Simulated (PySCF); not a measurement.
# AlH2I (SMILES [H][Al]([H])[I]) at FCI/STO-6G

Aim: the vertical singlet–triplet gap of AlH2I at FCI/STO-6G, from 2 runs. Input form: a Python script.

The results are computed with PySCF 2.14.0.

5 further runs of the same task are left out: 5 set aside as unsound or not needed.

**1. The structure to begin with**

AlH2I: 4 atoms, total charge 0, spin state singlet. As SMILES, `[H][Al]([H])[I]`. Geometry: a GFN2-xTB relaxation, a rough one for these elements and not checked as a minimum.

Bond lengths: Al1–I4 2.507 Å, Al1–H2 1.536 Å, Al1–H3 1.536 Å. Angles: H2–Al1–I4 121.9°, H3–Al1–I4 121.9°, H2–Al1–H3 116.2°.

**2. The energy at FCI/STO-6G**

Input file job.py:

```python
# AlH2I
from pyscf import gto, scf, mcscf
from pyscf import fci

mol = gto.Mole()
mol.atom = '''
Al     0.214352     0.358349     0.002362
H      3.116480     0.409844     0.019974
H     -1.113332     2.939129    -0.042028
I     -2.217499    -3.707340     0.019691
'''
mol.unit = 'bohr'
mol.verbose = 4
mol.max_memory = 1860
mol.basis = 'sto-6g'
mol.build()

hf = scf.RHF(mol)
hf.conv_tol = 1e-10
hf.kernel()
if not hf.converged:
    hf = hf.newton().run(hf.mo_coeff, hf.mo_occ)

cas = mcscf.CASCI(hf, hf.mo_coeff.shape[-1] - 23, (mol.nelec[0] - 23, mol.nelec[1] - 23))  # full CI above the frozen core
cas.fcisolver = fci.direct_spin0.FCI(mol)  # even spin states alone
cas.kernel()
print('<S^2> = %.4f' % cas.fcisolver.spin_square(cas.ci, cas.ncas, cas.nelecas)[0])
etot = cas.e_tot
print('Final energy', etot)
```

Run with:

```
$ OMP_NUM_THREADS=1 python job.py
```

What it wrote:

```text
PySCF version 2.14.0

[INPUT] num. atoms = 4
[INPUT] num. electrons = 68
[INPUT] charge = 0
[INPUT] spin (= nelec alpha-beta = 2S) = 0
[INPUT] symmetry False subgroup None
[INPUT] Mole.unit = bohr
[INPUT] Symbol           X                Y                Z      unit          X                Y                Z       unit  Magmom
[INPUT]  1 Al     0.113430193515   0.189630124356   0.001249916572 AA    0.214352000000   0.358349000000   0.002362000000 Bohr   0.0
[INPUT]  2 H      1.649170194288   0.216880104832   0.010569785611 AA    3.116480000000   0.409844000000   0.019974000000 Bohr   0.0
[INPUT]  3 H     -0.589149922588   1.555320086754  -0.022240259821 AA   -1.113332000000   2.939129000000  -0.042028000000 Bohr   0.0
[INPUT]  4 I     -1.173449936038  -1.961839841132   0.010420028460 AA   -2.217499000000  -3.707340000000   0.019691000000 Bohr   0.0

nuclear repulsion = 170.326960126342
number of shells = 18
number of NR pGTOs = 228
number of NR cGTOs = 38
basis = sto-6g
ecp = {}

******** <class 'pyscf.scf.hf.RHF'> ********
method = RHF
initial guess = minao
damping factor = 0
level_shift factor = 0
DIIS = <class 'pyscf.scf.diis.CDIIS'>
diis_start_cycle = 1
diis_space = 8
diis_damp = 0
SCF conv_tol = 1e-10
SCF conv_tol_grad = None
SCF max_cycles = 50
direct_scf = True
direct_scf_tol = 1e-13
Set gradient conv threshold to 1e-05
Initial guess from minao.
init E= -7108.35265052433
  HOMO = -0.438457185750434  LUMO = 0.00540780279063369  gap/eV = 12.07818
cycle= 1 E= -7127.77652158114  delta_E= -19.4  |g|= 0.262  |ddm|= 1.95
  HOMO = -0.219684267873971  LUMO = 0.222566449238452  gap/eV = 12.03425
cycle= 2 E= -7127.82721475149  delta_E= -0.0507  |g|= 0.0538  |ddm|= 0.778
  HOMO = -0.259561335102906  LUMO = 0.277349926374902  gap/eV = 14.61010
cycle= 3 E= -7127.82921539792  delta_E= -0.002  |g|= 0.0118  |ddm|= 0.136
  HOMO = -0.264651340785791  LUMO = 0.276452983149533  gap/eV = 14.72420
cycle= 4 E= -7127.82933540683  delta_E= -0.00012  |g|= 0.0018  |ddm|= 0.0381
  HOMO = -0.264242397104574  LUMO = 0.276180445609606  gap/eV = 14.70565
cycle= 5 E= -7127.82933917044  delta_E= -3.76e-06  |g|= 0.000342  |ddm|= 0.00694
  HOMO = -0.264187274411248  LUMO = 0.276246059300749  gap/eV = 14.70594
cycle= 6 E= -7127.82933932818  delta_E= -1.58e-07  |g|= 4.13e-05  |ddm|= 0.0016
  HOMO = -0.264198053840453  LUMO = 0.276255710371004  gap/eV = 14.70650
cycle= 7 E= -7127.82933933004  delta_E= -1.85e-09  |g|= 3.85e-06  |ddm|= 0.000178
  HOMO = -0.264199798483018  LUMO = 0.276255029878303  gap/eV = 14.70652
cycle= 8 E= -7127.82933933004  delta_E= -3.64e-12  |g|= 4.65e-07  |ddm|= 1.1e-05
  HOMO = -0.264199819845399  LUMO = 0.276255225354678  gap/eV = 14.70653
Extra cycle  E= -7127.82933933004  delta_E= -1.82e-12  |g|= 9.69e-08  |ddm|= 9.84e-07
converged SCF energy = -7127.82933933004

******** <class 'pyscf.mcscf.casci.CASCI'> ********
CAS (11e+11e, 15o), ncore = 23, nvir = 0
natorb = False
canonicalization = True
sorting_mo_energy = False
******** <class 'pyscf.fci.direct_spin0.FCISolver'> ********
max. cycles = 100
conv_tol = 1e-10
davidson only = False
linear dependence = 1e-14
level shift = 0.001
max iter space = 12
nroots = 1
pspace_size = 400
spin = None
Density matrix diagonal elements [1.99999221 1.9999983  1.99999856 1.99999992 1.99999991 1.99477261
 1.97878812 1.96806133 1.98488661 1.99586732 1.99754966 0.00782619
 0.03159935 0.02010895 0.02055095]
CASCI converged
CASCI E = -7127.87619807036  E(CI) = -131.961549296424  S^2 = 0.0000000
<S^2> = 0.0000
Final energy -7127.876198070358
```

Run time: 55 s. Hardware: 1 thread of Arm Neoverse N1, shared host; peak memory 0.5 GiB.

**3. The triplet**

Input file calc.py:

```python
from pyscf import gto, mcscf

molecule = gto.M(
    atom=[
    ('Al', (0.113430, 0.189630, 0.001250)),
    ('H', (1.649170, 0.216880, 0.010570)),
    ('H', (-0.589150, 1.555320, -0.022240)),
    ('I', (-1.173450, -1.961840, 0.010420)),
],
    spin=2,
    verbose=4,
    max_memory=1860,
    basis='sto-6g',
)

hf = molecule.ROHF()
hf.conv_tol = 1e-10
hf.kernel()
if not hf.converged:
    hf = hf.newton().run(hf.mo_coeff, hf.mo_occ)

cas = mcscf.CASCI(hf, hf.mo_coeff.shape[-1] - 23, (molecule.nelec[0] - 23, molecule.nelec[1] - 23))  # full CI above the frozen core
cas.fix_spin_(ss=2.0)
cas.kernel()
e_final = cas.e_tot
print('Final energy', e_final)
```

Run with:

```
$ OMP_NUM_THREADS=1 python calc.py
```

What it wrote:

```text
PySCF version 2.14.0

[INPUT] num. atoms = 4
[INPUT] num. electrons = 68
[INPUT] charge = 0
[INPUT] spin (= nelec alpha-beta = 2S) = 2
[INPUT] symmetry False subgroup None
[INPUT] Mole.unit = angstrom
[INPUT] Symbol           X                Y                Z      unit          X                Y                Z       unit  Magmom
[INPUT]  1 Al     0.113430000000   0.189630000000   0.001250000000 AA    0.214351634309   0.358348765001   0.002362157656 Bohr   0.0
[INPUT]  2 H      1.649170000000   0.216880000000   0.010570000000 AA    3.116479632849   0.409843801896   0.019974405137 Bohr   0.0
[INPUT]  3 H     -0.589150000000   1.555320000000  -0.022240000000 AA   -1.113332146288   2.939128836059  -0.042027509010 Bohr   0.0
[INPUT]  4 I     -1.173450000000  -1.961840000000   0.010420000000 AA   -2.217499120871  -3.707340300217   0.019690946218 Bohr   0.0

nuclear repulsion = 170.326962369566
number of shells = 18
number of NR pGTOs = 228
number of NR cGTOs = 38
basis = sto-6g
ecp = {}

******** <class 'pyscf.scf.rohf.ROHF'> ********
method = ROHF
initial guess = minao
damping factor = 0
level_shift factor = 0
DIIS = <class 'pyscf.scf.diis.CDIIS'>
diis_start_cycle = 1
diis_space = 8
diis_damp = 0
SCF conv_tol = 1e-10
SCF conv_tol_grad = None
SCF max_cycles = 50
direct_scf = True
direct_scf_tol = 1e-13
num. doubly occ = 33  num. singly occ = 2
Set gradient conv threshold to 1e-05
init E= -7108.35265056504
  HOMO = 0.00540780414698971  LUMO = 0.0647472084026775  gap/eV = 1.61471
cycle= 1 E= -7127.42527328478  delta_E= -19.1  |g|= 0.179  |ddm|=  2.2
  HOMO = 0.153788516391951  LUMO = 0.250765858167707  gap/eV = 2.63889
cycle= 2 E= -7127.45947396668  delta_E= -0.0342  |g|= 0.253  |ddm|= 1.66
  HOMO = 0.189177561196536  LUMO = 0.304547833999546  gap/eV = 3.13939
cycle= 3 E= -7127.51068963433  delta_E= -0.0512  |g|= 0.144  |ddm|= 0.476
  HOMO = 0.212170059329326  LUMO = 0.347917117844944  gap/eV = 3.69387
cycle= 4 E= -7127.53285032927  delta_E= -0.0222  |g|= 0.0524  |ddm|= 0.447
  HOMO = 0.228904127302183  LUMO = 0.375395874861017  gap/eV = 3.98624
cycle= 5 E= -7127.53661865738  delta_E= -0.00377  |g|= 0.00561  |ddm|= 0.263
  HOMO = 0.231455918817992  LUMO = 0.379298820916808  gap/eV = 4.02301
cycle= 6 E= -7127.53667835585  delta_E= -5.97e-05  |g|= 0.00285  |ddm|= 0.0475
  HOMO = 0.231130732839294  LUMO = 0.378223384559714  gap/eV = 4.00259
cycle= 7 E= -7127.53670315791  delta_E= -2.48e-05  |g|= 0.00191  |ddm|= 0.0192
  HOMO = 0.230986547278573  LUMO = 0.378514728385839  gap/eV = 4.01445
cycle= 8 E= -7127.5366421669  delta_E= 6.1e-05  |g|= 0.00153  |ddm|= 0.0563
  HOMO = 0.229591746120658  LUMO = 0.379790451180587  gap/eV = 4.08711
cycle= 9 E= -7127.53655349173  delta_E= 8.87e-05  |g|= 0.000639  |ddm|= 0.173
  HOMO = 0.230121500893087  LUMO = 0.379255290153354  gap/eV = 4.05814
cycle= 10 E= -7127.53655316829  delta_E= 3.23e-07  |g|= 0.000446  |ddm|= 0.00871
  HOMO = 0.23099001952983  LUMO = 0.378210758636853  gap/eV = 4.00608
cycle= 11 E= -7127.53655322697  delta_E= -5.87e-08  |g|= 6.32e-05  |ddm|= 0.00776
  HOMO = 0.231142339024589  LUMO = 0.378055909972296  gap/eV = 3.99772
cycle= 12 E= -7127.53655323181  delta_E= -4.83e-09  |g|= 5.18e-06  |ddm|= 0.00033
  HOMO = 0.231149364191269  LUMO = 0.378048799802357  gap/eV = 3.99734
cycle= 13 E= -7127.5365532308  delta_E= 1.01e-09  |g|= 1.86e-06  |ddm|= 0.000553
  HOMO = 0.231145689542498  LUMO = 0.378052209747343  gap/eV = 3.99753
cycle= 14 E= -7127.53655323079  delta_E= 1.73e-11  |g|= 3.97e-07  |ddm|= 6.9e-05
  HOMO = 0.23114483469113  LUMO = 0.378052974975649  gap/eV = 3.99757
Extra cycle  E= -7127.53655323079  delta_E= 9.09e-13  |g|= 2.32e-07  |ddm|= 2.65e-06
converged SCF energy = -7127.53655323079

******** <class 'pyscf.mcscf.casci.CASCI'> ********
CAS (12e+10e, 15o), ncore = 23, nvir = 0
natorb = False
canonicalization = True
sorting_mo_energy = False
******** <class 'pyscf.fci.addons.SpinPenaltyFCISolver'> ********
max. cycles = 200
conv_tol = 1e-08
davidson only = True
linear dependence = 1e-12
level shift = 0.001
max iter space = 12
nroots = 1
pspace_size = 400
spin = None
Density matrix diagonal elements [1.99999684 1.99999745 1.99999961 1.99999503 1.9999992  1.9970911
 1.96484536 1.96141255 1.99910113 1.79981093 1.17058971 0.05595578
 1.00061889 0.02752055 0.02306589]
CASCI converged
CASCI E = -7127.59656588279  E(CI) = -131.683047810049  S^2 = 2.0000000
Final energy -7127.596565882786
```

Run time: 2.1 min. Hardware: 1 thread of Arm Neoverse N1, shared host; peak memory 0.42 GiB.

**4. What came out**

At FCI/STO-6G, 23 core orbitals frozen:

```
                                             quantity           value
                                singlet: total energy  -7127.87620 Eh
        singlet: dipole moment (Hartree–Fock density)          3.09 D
         singlet: HOMO energy (Hartree–Fock orbitals)        -7.19 eV
         singlet: LUMO energy (Hartree–Fock orbitals)         7.52 eV
       singlet: HOMO–LUMO gap (Hartree–Fock orbitals)        14.71 eV
singlet: correlation energy (23 core orbitals frozen)       -46.9 mEh
                                triplet: total energy  -7127.59657 Eh
        triplet: dipole moment (Hartree–Fock density)          3.20 D
triplet: correlation energy (23 core orbitals frozen)       -60.0 mEh
     vertical energy of the triplet above the singlet        7.609 eV
```

**Reading.** At this shape the triplet lies 7.61 eV (734 kJ/mol) above the singlet. In a minimal basis such a difference can be off by several eV, whatever the method. Relativity is left out (singlet) although the molecule holds a heavy atom. Mulliken charges (triplet) of the mean-field density run from -0.35 on H2 to +0.56 on Al1; they depend strongly on the basis. Relativity is left out (triplet) although the molecule holds a heavy atom.
